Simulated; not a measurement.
# C2H4SSi: molecular dynamics

Purpose: to follow the molecule's vibrations and see whether its bonds hold. The start is relaxed first. Runs: 250 steps of 0.5 fs under a Nosé-Hoover thermostat at 400 K; 250 steps of 0.5 fs at constant energy, with velocities drawn for 300 K. SMILES of the start: C[SiH]=C=S.

Method: RKS PBE-D4/6-31G.

## (1) The system as given

Bond lengths: C1–Si2 1.891 Å, Si2–C3 1.778 Å, C3–S4 1.589 Å, C1–H5 1.087 Å, C1–H6 1.088 Å, C1–H7 1.086 Å, Si2–H8 1.456 Å. Angles: C1–Si2–C3 118.4°, C1–Si2–H8 113.2°, C3–Si2–H8 117.6°, Si2–C1–H5 111.1°, Si2–C1–H6 110.9°, Si2–C1–H7 111.1°, H5–C1–H6 107.8°, H5–C1–H7 107.9°, H6–C1–H7 108.0°, Si2–C3–S4 149.3°.

As a file:

```xyz
8

C    -0.7007    1.0340   -0.1132
Si   -0.1389   -0.7164    0.3314
C     1.4944   -1.2290   -0.1495
S     2.4304   -2.1084   -1.0844
H    -1.7648    1.0593   -0.3360
H    -0.5176    1.7207    0.7108
H    -0.1686    1.4060   -0.9839
H    -0.6343   -1.1663    1.6248
```

## (2) Preparing the start

The input, input.yaml:

```yaml
crystal:
  periodic: [false, false, false]
  atoms:
    - { symbol: C, position_ang: [-0.70068, 1.03404, -0.1132] }
    - { symbol: Si, position_ang: [-0.13893, -0.71639, 0.33142] }
    - { symbol: C, position_ang: [1.49443, -1.22897, -0.14949] }
    - { symbol: S, position_ang: [2.43037, -2.10838, -1.0844] }
    - { symbol: H, position_ang: [-1.76479, 1.05933, -0.336] }
    - { symbol: H, position_ang: [-0.51756, 1.72071, 0.71078] }
    - { symbol: H, position_ang: [-0.16857, 1.40598, -0.98389] }
    - { symbol: H, position_ang: [-0.63427, -1.16633, 1.62479] }
basis:
  gaussian: { orbitals: "6-31G" }
hamiltonian:
  xc: pbe
  dispersion: d4
relax:
  f_tol: 0.02
  max_steps: 40
```

Started as:

```sh
$ dft run input.yaml --threads 1 --pin off --max-ram 2048MiB --backend cpu --events-out ev --progress --plain --runs-dir out
```

Standard output, shortened:

```text
Warning: RAYON_NUM_THREADS=1 ignored (pool sized by the plan → 1); use --threads N
[...]
Functional definition: PBE
[...]
705 factors; integrals over basis functions are off by at most 1.6e-4 eV
[...]
mean field -20835.55510591 eV, -765.6925272959 hartree, gradient 3.5e-5 eV, S^2 0.000000; 1 other end points of the search recorded, 0 dependent functions left out
[...]
reference -20835.55513918 eV, -765.6925285185 hartree; 23, 23 occupied and 29, 29 virtual orbitals, 705 factors
relax step   1: F+E_penalty+E_count = -20835.73756209 eV  Δ(F+E_penalty+E_count) = +0.000e0 eV  max|allowed force component| = 1.627e0 eV/Å  Δτ_max = 0.0000 Å  (38 SCF iters, accepted)
[...]
relax step   7: F+E_penalty+E_count = -20836.05736321 eV  Δ(F+E_penalty+E_count) = -4.897e-5 eV  max|allowed force component| = 8.936e-2 eV/Å  Δτ_max = 0.0309 Å  (28 SCF iters, accepted)
[...]
relax step   8: F+E_penalty+E_count = -20836.05913085 eV  Δ(F+E_penalty+E_count) = -1.768e-3 eV  max|allowed force component| = 1.468e-2 eV/Å  Δτ_max = 0.0157 Å  (29 SCF iters, accepted)
705 factors; integrals over basis functions are off by at most 1.7e-4 eV
mean field -20835.87715035 eV, -765.7043622106 hartree, gradient 5.8e-6 eV, S^2 0.000000; 2 other end points of the search recorded, 0 dependent functions left out
[...]
reference -20835.87718296 eV, -765.7043634091 hartree; 23, 23 occupied and 29, 29 virtual orbitals, 705 factors
Total energy: -20836.05916346 eV, -765.7110510689 hartree
Atom 0 at    -0.697851     1.044556    -0.137000 Å, force     0.007415    -0.005929     0.002754 eV/Å
Atom 1 at    -0.414896    -0.858590     0.148545 Å, force     0.000047     0.001469     0.003518 eV/Å
Atom 2 at     1.310621    -1.268546    -0.206796 Å, force    -0.001419    -0.004874    -0.014680 eV/Å
Atom 3 at     2.657979    -1.903035    -0.832118 Å, force     0.001556     0.003829     0.006174 eV/Å
Atom 4 at    -1.779847     1.247240    -0.093762 Å, force    -0.002461     0.000765     0.000187 eV/Å
Atom 5 at    -0.183353     1.638445     0.633746 Å, force    -0.001608     0.003258     0.000122 eV/Å
Atom 6 at    -0.326400     1.331162    -1.132929 Å, force    -0.000370    -0.001172     0.000656 eV/Å
Atom 7 at    -0.566253    -1.231244     1.620325 Å, force    -0.003160     0.002654     0.001269 eV/Å
Dipole moment:    -0.102950     0.236695     0.005559 e Å
```

It took 35 s on 1 thread of an Arm CPU, shared host; peak memory 0.13 GiB.

The steps of the relaxation:

```
step  energy from step 1 (eV)  largest force component (eV/Å)
   1                   0.0000                          1.6271
   2                  -0.2376                          0.3781
   3                  -0.2669                          1.3548
   4                  -0.3124                          0.4681
   5                  -0.3180                          0.3639
   6                  -0.3198                          0.1056
   7                  -0.3198                          0.0894
   8                  -0.3216                          0.0147
```

Step 1 is the start.

After: Bond lengths: C1–Si2 1.945 Å, Si2–C3 1.809 Å, C3–S4 1.615 Å, C1–H5 1.102 Å, C1–H6 1.101 Å, C1–H7 1.101 Å, Si2–H8 1.526 Å. Angles: C1–Si2–C3 109.4°, C1–Si2–H8 111.5°, C3–Si2–H8 103.2°, Si2–C1–H5 108.5°, Si2–C1–H6 110.9°, Si2–C1–H7 109.8°, H5–C1–H6 109.4°, H5–C1–H7 108.6°, H6–C1–H7 109.6°, Si2–C3–S4 163.9°.

## (3) Run 1

250 steps of 0.5 fs under a Nosé-Hoover thermostat at 400 K, from the relaxed start.

The input, input.yaml:

```yaml
crystal:
  periodic: [false, false, false]
  atoms:
    - { symbol: C, position_ang: [-0.697851, 1.044556, -0.137] }
    - { symbol: Si, position_ang: [-0.414896, -0.85859, 0.148545] }
    - { symbol: C, position_ang: [1.310621, -1.268546, -0.206796] }
    - { symbol: S, position_ang: [2.657979, -1.903035, -0.832118] }
    - { symbol: H, position_ang: [-1.779847, 1.24724, -0.093762] }
    - { symbol: H, position_ang: [-0.183353, 1.638445, 0.633746] }
    - { symbol: H, position_ang: [-0.3264, 1.331162, -1.132929] }
    - { symbol: H, position_ang: [-0.566253, -1.231244, 1.620325] }
basis:
  gaussian: { orbitals: "6-31G" }
hamiltonian:
  xc: pbe
  dispersion: d4
md:
  timestep: 0.5
  n_steps: 250
  ensemble: nvt_nose_hoover
  temperature: 400.0
  initial_velocities: maxwell_boltzmann
  seed: 999823
  nose_hoover: { tau: 50.0, chain_length: 5 }
```

Started as:

```sh
$ dft run input.yaml --threads 1 --pin off --max-ram 2048MiB --backend cpu --events-out ev --progress --plain --runs-dir out
```

Standard output, shortened:

```text
Warning: RAYON_NUM_THREADS=1 ignored (pool sized by the plan → 1); use --threads N
[...]
[... 1 set-up line as earlier in the session ...]
[...]
705 factors; integrals over basis functions are off by at most 1.7e-4 eV
[...]
mean field -20835.87714544 eV, -765.7043620300 hartree, gradient 2.6e-5 eV, S^2 0.000000; 1 other end points of the search recorded, 0 dependent functions left out
[...]
reference -20835.87717808 eV, -765.7043632298 hartree; 23, 23 occupied and 29, 29 virtual orbitals, 705 factors
md step     0: t =     0.00 fs  T =   400.0 K  F+E_penalty+E_count = -20836.05912593 eV  E_kin = 0.310224 eV  conserved = -20835.74890193 eV  (44 SCF iters)
[...]
md step    17: t =     8.50 fs  T =   192.3 K  F+E_penalty+E_count = -20835.89601326 eV  E_kin = 0.149111 eV  conserved = -20835.74804122 eV  (30 SCF iters, 3 dispersion substeps)
[...]
md step    34: t =    17.00 fs  T =   201.9 K  F+E_penalty+E_count = -20835.89829556 eV  E_kin = 0.156591 eV  conserved = -20835.74850542 eV  (31 SCF iters, 3 dispersion substeps)
[...]
md step    51: t =    25.50 fs  T =   251.4 K  F+E_penalty+E_count = -20835.92506195 eV  E_kin = 0.194958 eV  conserved = -20835.74827923 eV  (31 SCF iters, 3 dispersion substeps)
[...]
md step    68: t =    34.00 fs  T =   217.0 K  F+E_penalty+E_count = -20835.88416246 eV  E_kin = 0.168308 eV  conserved = -20835.74839869 eV  (30 SCF iters, 3 dispersion substeps)
md step    69: t =    34.50 fs  T =   214.8 K  F+E_penalty+E_count = -20835.88124856 eV  E_kin = 0.166558 eV  conserved = -20835.74833625 eV  (31 SCF iters, 3 dispersion substeps)
md step    70: t =    35.00 fs  T =   211.4 K  F+E_penalty+E_count = -20835.87749967 eV  E_kin = 0.163968 eV  conserved = -20835.74828444 eV  (30 SCF iters, 3 dispersion substeps)
```

## (4) The log goes on: dynamics from the start

Output, continued, shortened:

```text
md step    71: t =    35.50 fs  T =   208.0 K  F+E_penalty+E_count = -20835.87370412 eV  E_kin = 0.161320 eV  conserved = -20835.74824496 eV  (29 SCF iters, 3 dispersion substeps)
[...]
md step    93: t =    46.50 fs  T =   211.4 K  F+E_penalty+E_count = -20835.84843997 eV  E_kin = 0.163916 eV  conserved = -20835.74813285 eV  (29 SCF iters, 3 dispersion substeps)
[...]
md step   115: t =    57.50 fs  T =   357.7 K  F+E_penalty+E_count = -20835.91060524 eV  E_kin = 0.277382 eV  conserved = -20835.74831664 eV  (29 SCF iters, 3 dispersion substeps)
[...]
md step   137: t =    68.50 fs  T =   236.0 K  F+E_penalty+E_count = -20835.77337530 eV  E_kin = 0.183067 eV  conserved = -20835.74808588 eV  (28 SCF iters, 3 dispersion substeps)
[...]
md step   159: t =    79.50 fs  T =   400.5 K  F+E_penalty+E_count = -20835.86646114 eV  E_kin = 0.310638 eV  conserved = -20835.74841189 eV  (29 SCF iters, 3 dispersion substeps)
md step   160: t =    80.00 fs  T =   386.3 K  F+E_penalty+E_count = -20835.85370495 eV  E_kin = 0.299635 eV  conserved = -20835.74830500 eV  (29 SCF iters, 3 dispersion substeps)
md step   161: t =    80.50 fs  T =   365.4 K  F+E_penalty+E_count = -20835.83574362 eV  E_kin = 0.283358 eV  conserved = -20835.74815184 eV  (30 SCF iters, 3 dispersion substeps)
```

## (5) The log goes on: dynamics from the start

Output, continued, shortened:

```text
md step   162: t =    81.00 fs  T =   340.4 K  F+E_penalty+E_count = -20835.81482417 eV  E_kin = 0.263992 eV  conserved = -20835.74800032 eV  (31 SCF iters, 3 dispersion substeps)
[...]
md step   180: t =    90.00 fs  T =   319.4 K  F+E_penalty+E_count = -20835.78349193 eV  E_kin = 0.247742 eV  conserved = -20835.74858759 eV  (29 SCF iters, 3 dispersion substeps)
[...]
md step   198: t =    99.00 fs  T =   191.5 K  F+E_penalty+E_count = -20835.67065888 eV  E_kin = 0.148527 eV  conserved = -20835.74738998 eV  (29 SCF iters, 3 dispersion substeps)
[...]
md step   216: t =   108.00 fs  T =   299.2 K  F+E_penalty+E_count = -20835.73871976 eV  E_kin = 0.232045 eV  conserved = -20835.74814552 eV  (30 SCF iters, 3 dispersion substeps)
[...]
Total energy: -20835.68768575 eV, -765.6973995148 hartree
Atom 0 at    -0.450194     0.903745    -0.283191 Å, force     0.826191     3.022146     0.268403 eV/Å
Atom 1 at    -0.495546    -0.917293     0.244115 Å, force     0.621258    -0.663659    -0.799541 eV/Å
Atom 2 at     1.259149    -1.262204    -0.182983 Å, force    -0.000332    -0.536922     0.153288 eV/Å
Atom 3 at     2.620647    -1.808964    -0.864849 Å, force    -0.215707     0.126603     0.081542 eV/Å
Atom 4 at    -1.348942     1.331144    -0.765079 Å, force     0.011674    -0.460092    -0.160071 eV/Å
Atom 5 at    -0.379388     1.441408     0.702076 Å, force    -0.172729    -0.138467    -0.317171 eV/Å
Atom 6 at     0.465805     1.360856    -0.817966 Å, force    -1.097403    -1.196211     0.295847 eV/Å
Atom 7 at    -0.496569    -0.901910     1.744792 Å, force     0.027047    -0.153399     0.477702 eV/Å
Dipole moment:    -0.012570     0.208286     0.032556 e Å
```

Wall time 15 min (1 thread of an Arm CPU, shared host); peak memory 0.1 GiB.

## (6) What the atoms did

One step in 10; energies are changes from step 0:

```
time (fs)  T (K)  potential energy change (meV/atom)  conserved energy change (meV/atom)
      0.0    400                                 0.0                                0.00
      5.0    223                                17.2                                0.07
     10.0    240                                15.8                                0.04
     15.0    208                                19.4                                0.08
     20.0    184                                22.2                                0.11
     25.0    261                                15.7                                0.07
     30.0    166                                26.0                                0.11
     35.0    211                                22.7                                0.08
     40.0    200                                25.2                                0.07
     45.0    194                                27.5                                0.10
     50.0    287                                20.6                                0.07
     55.0    360                                16.6                                0.08
     60.0    296                                26.1                                0.11
     65.0    275                                30.4                                0.09
     70.0    208                                39.0                                0.14
     75.0    334                                28.5                                0.09
     80.0    386                                25.7                                0.07
     85.0    210                                44.2                                0.12
     90.0    319                                34.5                                0.04
     95.0    208                                46.3                                0.12
    100.0    247                                43.2                                0.11
    105.0    306                                38.7                                0.15
    110.0    248                                45.5                                0.23
    115.0    355                                36.4                                0.17
    120.0    224                                50.4                                0.22
    125.0    275                                46.4                                0.18
```

time (fs), T (K) and a bar:
```
      0.0        400 ##############################
      5.5        216 #####
     11.0        257 ###########
     16.5        207 ####
     21.5        247 #########
     27.0        224 ######
     32.5        206 ####
     38.0        206 ####
     43.5        192 ##
     49.0        269 ############
     54.5        355 ########################
     60.0        296 ################
     65.0        275 #############
     70.5        206 ####
     76.0        354 ########################
     81.5        314 ###################
     87.0        203 ####
     92.5        238 ########
     98.0        177 
    103.5        291 ###############
    108.5        272 #############
    114.0        374 ###########################
    119.5        260 ###########
    125.0        275 #############
```

Maxima of the velocity power spectrum (cm⁻¹, relative height; resolution about 530 cm⁻¹): 600 (76), 1400 (72), 3070 (31).

## (7) Positions and forces

Extended XYZ, with forces in eV/Å:

```xyz
8
time_fs=15.5 T=209 dE=0.1545
C    -0.623    0.984   -0.171   -1.180    1.497   -0.208
Si   -0.416   -0.873    0.150   -0.086   -0.336   -0.243
C     1.332   -1.251   -0.102    0.236   -0.399   -0.289
S     2.626   -1.878   -0.857   -0.071    0.146    0.245
H    -1.725    1.241   -0.263    0.717   -0.369    0.471
H    -0.198    1.520    0.707   -0.180    0.063   -0.421
H    -0.235    1.410   -1.116    0.474   -0.411    0.213
H    -0.804   -1.084    1.594    0.091   -0.192    0.231
8
time_fs=31.0 T=173 dE=0.2036
C    -0.596    1.047   -0.201    1.325   -1.521    0.260
Si   -0.423   -0.908    0.156    0.054    0.494    0.219
C     1.355   -1.284   -0.032   -0.797    0.070   -0.229
S     2.600   -1.847   -0.871    0.755   -0.192   -0.063
H    -1.634    1.210   -0.383   -0.974    0.475   -0.546
H    -0.220    1.665    0.609    0.080    0.171    0.397
H     0.076    1.119   -1.064   -0.367    0.611   -0.374
H    -0.757   -1.239    1.587   -0.076   -0.108    0.337
8
time_fs=47.0 T=221 dE=0.2045
C    -0.528    1.018   -0.255   -1.131    0.984    0.674
Si   -0.441   -0.914    0.195    0.266    0.572   -0.736
C     1.302   -1.337   -0.038    0.215   -0.120   -0.760
S     2.607   -1.819   -0.879   -0.055    0.031    0.398
H    -1.587    1.329   -0.546    0.946   -0.630    0.051
H    -0.304    1.673    0.621    0.073   -0.465   -0.065
H     0.162    1.355   -1.049   -0.054   -0.546   -0.097
H    -0.715   -1.378    1.587   -0.259    0.174    0.536
8
time_fs=62.5 T=265 dE=0.2422
C    -0.497    0.968   -0.235    1.223   -0.441   -0.951
Si   -0.451   -0.893    0.226   -0.124   -0.300   -0.643
C     1.230   -1.399   -0.153    0.159    0.196    0.335
S     2.626   -1.791   -0.868   -0.139   -0.180   -0.010
H    -1.409    1.191   -0.755   -1.088    0.434    0.069
H    -0.300    1.539    0.678   -0.037    0.405   -0.228
H     0.276    1.090   -1.037   -0.044    0.340    0.712
H    -0.855   -0.982    1.644    0.049   -0.455    0.716
8
time_fs=78.0 T=394 dE=0.1927
C    -0.441    0.965   -0.285   -1.634    0.107    1.052
Si   -0.481   -0.897    0.261    0.547   -0.463   -1.056
C     1.189   -1.431   -0.236   -0.293    0.440    0.602
S     2.636   -1.773   -0.854   -0.014   -0.282   -0.209
H    -1.426    1.190   -0.770    0.781    0.082    0.042
H    -0.342    1.583    0.627   -0.096    0.011   -0.048
H     0.411    1.164   -0.894    0.702    0.191   -0.984
H    -0.573   -1.150    1.720    0.008   -0.087    0.601
8
time_fs=94.0 T=204 dE=0.3727
C    -0.423    1.020   -0.304    1.224    0.525    0.346
Si   -0.494   -0.944    0.274   -0.211    0.912   -1.051
C     1.168   -1.399   -0.248    1.006    0.038   -0.389
S     2.630   -1.770   -0.845   -0.520   -0.098    0.085
H    -1.323    1.310   -0.851   -0.170   -0.347   -0.446
H    -0.372    1.768    0.534    0.139   -0.773   -0.035
H     0.527    1.200   -0.930   -1.303   -0.390    0.591
H    -0.160   -1.300    1.680   -0.165    0.134    0.899
8
time_fs=109.5 T=240 dE=0.3701
C    -0.410    1.008   -0.270   -1.764   -1.835   -0.063
Si   -0.499   -0.954    0.260    0.112    0.572   -0.759
C     1.213   -1.325   -0.256   -0.577    0.082    0.687
S     2.617   -1.783   -0.846    0.662   -0.313   -0.462
H    -1.267    1.147   -0.940   -0.447    0.516    0.458
H    -0.369    1.564    0.652   -0.053    0.625    0.212
H     0.418    1.077   -0.904    1.990    0.600   -0.847
H    -0.259   -0.876    1.728    0.078   -0.247    0.774
8
time_fs=125.0 T=275 dE=0.3715
C    -0.450    0.904   -0.283    0.826    3.022    0.268
Si   -0.495   -0.917    0.244    0.621   -0.664   -0.799
C     1.259   -1.262   -0.183    0.000   -0.537    0.153
S     2.621   -1.809   -0.865   -0.216    0.127    0.082
H    -1.349    1.331   -0.765    0.012   -0.460   -0.160
H    -0.379    1.441    0.702   -0.173   -0.139   -0.317
H     0.466    1.361   -0.818   -1.097   -1.196    0.296
H    -0.497   -0.902    1.745    0.027   -0.153    0.478
```

Reading of run 1. Against a set 400 K the second half averages 281 K with a spread of 60 K; 38 meV/atom has gone into potential energy, and a thermostat that acts over some 50 fs has not made it up in 125 fs. The conserved energy strays from its start by at most 0.25 meV/atom, 1.0 % of the mean kinetic energy, which is good for a step of 0.5 fs. The bonding pattern survives the run.

## (8) Run 2

250 steps of 0.5 fs at constant energy, with velocities drawn for 300 K, starting from the last frame of an earlier run, with new velocities.

The input, input.yaml:

```yaml
crystal:
  periodic: [false, false, false]
  atoms:
    - { symbol: C, position_ang: [-0.450194, 0.903745, -0.283191] }
    - { symbol: Si, position_ang: [-0.495546, -0.917293, 0.244115] }
    - { symbol: C, position_ang: [1.259149, -1.262204, -0.182983] }
    - { symbol: S, position_ang: [2.620647, -1.808964, -0.864849] }
    - { symbol: H, position_ang: [-1.348942, 1.331144, -0.765079] }
    - { symbol: H, position_ang: [-0.379388, 1.441408, 0.702076] }
    - { symbol: H, position_ang: [0.465805, 1.360856, -0.817966] }
    - { symbol: H, position_ang: [-0.496569, -0.90191, 1.744792] }
basis:
  gaussian: { orbitals: "6-31G" }
hamiltonian:
  xc: pbe
  dispersion: d4
md:
  timestep: 0.5
  n_steps: 250
  ensemble: nve
  temperature: 300.0
  initial_velocities: maxwell_boltzmann
  seed: 805732
```

Started as:

```sh
$ dft run input.yaml --threads 1 --pin off --max-ram 2048MiB --backend cpu --events-out ev --progress --plain --runs-dir out
```

Standard output, shortened:

```text
Warning: RAYON_NUM_THREADS=1 ignored (pool sized by the plan → 1); use --threads N
[...]
[... 1 set-up line as earlier in the session ...]
[...]
706 factors; integrals over basis functions are off by at most 1.8e-4 eV
[...]
mean field -20835.49883533 eV, -765.6904593899 hartree, gradient 6.3e-6 eV, S^2 0.000000; 1 other end points of the search recorded, 0 dependent functions left out
[...]
reference -20835.49886716 eV, -765.6904605598 hartree; 23, 23 occupied and 29, 29 virtual orbitals, 706 factors
md step     0: t =     0.00 fs  T =   300.0 K  F+E_penalty+E_count = -20835.68765554 eV  E_kin = 0.232668 eV  conserved = -20835.45498754 eV  (41 SCF iters)
[...]
md step    18: t =     9.00 fs  T =   429.8 K  F+E_penalty+E_count = -20835.78803492 eV  E_kin = 0.333339 eV  conserved = -20835.45469591 eV  (28 SCF iters, 3 dispersion substeps)
[...]
md step    36: t =    18.00 fs  T =   369.3 K  F+E_penalty+E_count = -20835.74166487 eV  E_kin = 0.286441 eV  conserved = -20835.45522406 eV  (30 SCF iters, 3 dispersion substeps)
[...]
md step    54: t =    27.00 fs  T =   298.4 K  F+E_penalty+E_count = -20835.68612900 eV  E_kin = 0.231418 eV  conserved = -20835.45471064 eV  (29 SCF iters, 3 dispersion substeps)
[...]
md step    70: t =    35.00 fs  T =   379.5 K  F+E_penalty+E_count = -20835.74878471 eV  E_kin = 0.294341 eV  conserved = -20835.45444357 eV  (29 SCF iters, 3 dispersion substeps)
md step    71: t =    35.50 fs  T =   380.7 K  F+E_penalty+E_count = -20835.74977579 eV  E_kin = 0.295227 eV  conserved = -20835.45454851 eV  (29 SCF iters, 3 dispersion substeps)
```

[end of part 1 of 2]
